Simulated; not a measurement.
Na3GaF6, space group Fm-3m, a single point

Computed with an electronic-structure code, Python API.

Notebook, run cell by cell (the value of a cell's last expression is shown):

In [1]:
```python
import warnings

import dft as az
import numpy as np
```

In [2]:
```python
warnings.simplefilter("ignore", az.DeckWarning)

lattice = az.Lattice.of(
    (0.0, 4.097236, 4.097236),
    (4.097236, 0.0, 4.097236),
    (4.097236, 4.097236, 0.0),
)
sites = [
    ("Na", (0.75, 0.75, 0.75)),
    ("Na", (0.25, 0.25, 0.25)),
    ("Na", (0.5, 0.5, 0.5)),
    ("Ga", (0.0, 0.0, 0.0)),
    ("F", (0.767021, 0.232979, 0.232979)),
    ("F", (0.232979, 0.232979, 0.767021)),
    ("F", (0.232979, 0.767021, 0.767021)),
    ("F", (0.232979, 0.767021, 0.232979)),
    ("F", (0.767021, 0.232979, 0.767021)),
    ("F", (0.767021, 0.767021, 0.232979)),
]
na3gaf6 = az.Crystal(lattice=lattice)
for symbol, position in sites:
    na3gaf6 = na3gaf6.atom(symbol, position)
```

In [3]:
```python
na3gaf6.resolved().sites[-1]
```
Out [3]:
```text
Site(symbol='F', position=(0.767021, 0.767021, 0.232979), moment=None, axis=None, held=None, saved=None)
```

In [4]:
```python
# the calculation
calculation = (
    na3gaf6.calculation()
    .functional("LDA")
    .accuracy("low")  # preset for grids and thresholds
    .kpoints(2, 2, 2, center="monkhorst-pack")
    .occupations("Fixed")  # whole-number filling, right only where there is a gap
    .mixing("broyden", preconditioner="resta")
    .scf(max_iterations=60)
    .potential()
    .band_table()  # levels at the mesh points
    .stress()  # positive in compression
    .density_of_states(energy_step=0.05)  # states per eV and cell
)
with warnings.catch_warnings(record=True) as caught:
    warnings.simplefilter("always")
    result = calculation.run(threads=1, backend="cpu")
print("warnings raised:", sorted(w.category.__name__ for w in caught) or "none")
r = result.report
```
```text
warnings raised: ['DeckWarning', 'DeckWarning', 'PlacementWarning']
```

In [5]:
```python
[(site.symbol, site.position_frac.round(4).tolist()) for site in result.lattice.sites]
```
Out [5]:
```text
[(<Element.NA: 'Na'>, [0.75, 0.75, 0.75]), (<Element.NA: 'Na'>, [0.25, 0.25, 0.25]),
 (<Element.NA: 'Na'>, [0.5, 0.5, 0.5]), (<Element.GA: 'Ga'>, [0.0, 0.0, 0.0]),
 (<Element.F: 'F'>, [0.767, 0.233, 0.233]), (<Element.F: 'F'>, [0.233, 0.233, 0.767]),
 (<Element.F: 'F'>, [0.233, 0.767, 0.767]), (<Element.F: 'F'>, [0.233, 0.767, 0.233]),
 (<Element.F: 'F'>, [0.767, 0.233, 0.767]), (<Element.F: 'F'>, [0.767, 0.767, 0.233])]
```

In [6]:
```python
r["kpoints_frac"][:4]
```
Out [6]:
```text
[[0.25, 0.25, 0.25], [0.25, 0.25, -0.25]]
```

In [7]:
```python
r["n_electrons"]
```
Out [7]:
```text
82.0
```

In [8]:
```python
for key in ("converged", "n_iterations", "n_electrons", "n_kpoints", "n_pw", "n_symmetry_ops", "free_energy_ev", "fermi_energy_ev"):
    print(f"{key:18s} {r[key]}")

v = result.potential()
line = v.v_es_ev.mean(axis=(0, 1))
print("planar mean of the electrostatic potential along the third grid axis (eV):")
np.round(line[:: max(len(line) // 12, 1)], 3)
```
```text
converged          True
n_iterations       8
n_electrons        82.0
n_kpoints          2
n_pw               2733
n_symmetry_ops     12
free_energy_ev     -12879.40500376248
fermi_energy_ev    0.20954647437197907
planar mean of the electrostatic potential along the third grid axis (eV):
```
Out [8]:
```text
array([ 4.292,  4.197,  0.79 , -2.081,  0.127,  5.044,  4.675,  4.366,
        5.35 ,  1.874, -2.   , -0.542,  3.535,  4.282])
```

In [9]:
```python
gap = None if "band_edges_ev" not in r else r["band_edges_ev"][1] - r["band_edges_ev"][0]
print("gap on the k mesh:", "withheld (metal, or smearing too wide to tell)" if gap is None else f"{gap:.3f} eV")
print("lowest empty less highest filled band, by band count:", round(r["gap_by_band_count_ev"], 3), "eV")
```
```text
gap on the k mesh: 5.851 eV
lowest empty less highest filled band, by band count: 5.851 eV
```

In [10]:
```python
# principal values and the von Mises stress of the deviator
principal = np.linalg.eigvalsh(np.array(r["stress_gpa"]))
mises = np.sqrt(0.5 * sum((principal[i] - principal[i - 1]) ** 2 for i in range(3)))
print("principal stresses (GPa, compression positive):", np.round(principal, 3))
print(f"mean {principal.mean():.3f} GPa, von Mises {mises:.3f} GPa, PV = {principal.mean() * r['setup']['cell_volume_ang3'] / 160.21766:.4f} eV")
```
```text
principal stresses (GPa, compression positive): [-6.28  -6.217 -6.217]
mean -6.238 GPa, von Mises 0.063 GPa, PV = -5.3562 eV
```

In [11]:
```python
dos = result.density_of_states()
energy = np.asarray(dos.energies_ev) - dos.fermi_ev
states, count = np.asarray(dos.spin_summed_g_bin_mean_per_ev), np.asarray(dos.spin_summed_integrated)
g_fermi = float(np.interp(0.0, energy, states))
print(f"g(E_F) = {g_fermi:.3f} states/eV per cell")
for low, high in ((-10, -6), (-6, -3), (-3, 0), (0, 3)):
    print(f"states between {low} and {high} eV: {np.interp(high, energy, count) - np.interp(low, energy, count):.3f}")

# accept the result only where the loop met its thresholds and nothing is doubted
problems = list(r["published_state_doubts"])
if not r["converged"] or r.get("closed_by") != "deck_thresholds":
    problems.append("loop closed by " + str(r.get("closed_by")))
print("accepted" if not problems else f"check before use: {problems}")
```
```text
g(E_F) = 24.985 states/eV per cell
states between -10 and -6 eV: 0.000
states between -6 and -3 eV: 2.000
states between -3 and 0 eV: 33.866
states between 0 and 3 eV: 0.134
accepted
```

What to keep in mind:
- These settings explore the input space; cutoff and mesh may be short of convergence.
- Semilocal gaps usually lie well under measured ones.
- With fixed filling the reported Fermi level is the top filled level among the k-points of the SCF.
- Energy and stress may still move on a finer k-point mesh.
- Only differences from the Fermi energy are physical; the zero of the scale is a convention.
- The mesh has less symmetry than the crystal, which the program warned of.
- This mesh misses the zone centre, where many direct gaps lie, so the gap can be several times too large.
- The crystal has a gap of about 5.85 eV on the mesh; bins of finite width blur the band edges.
- At these settings the cell as given stands under about -6 GPa, so it isn't at this functional's equilibrium volume.
- The structure comes from a database of computed cells and needn't be a stable or known phase.
- Levels are Kohn-Sham eigenvalues on this mesh, without spin-orbit coupling.
- The density of states is complete only as far up as bands were computed.
- The script silences the warnings on its input, which a real study should read.
- It ran for 2.2 s on 1 thread of Arm Neoverse V1, with other jobs on the host, peak memory 0.39 GiB.
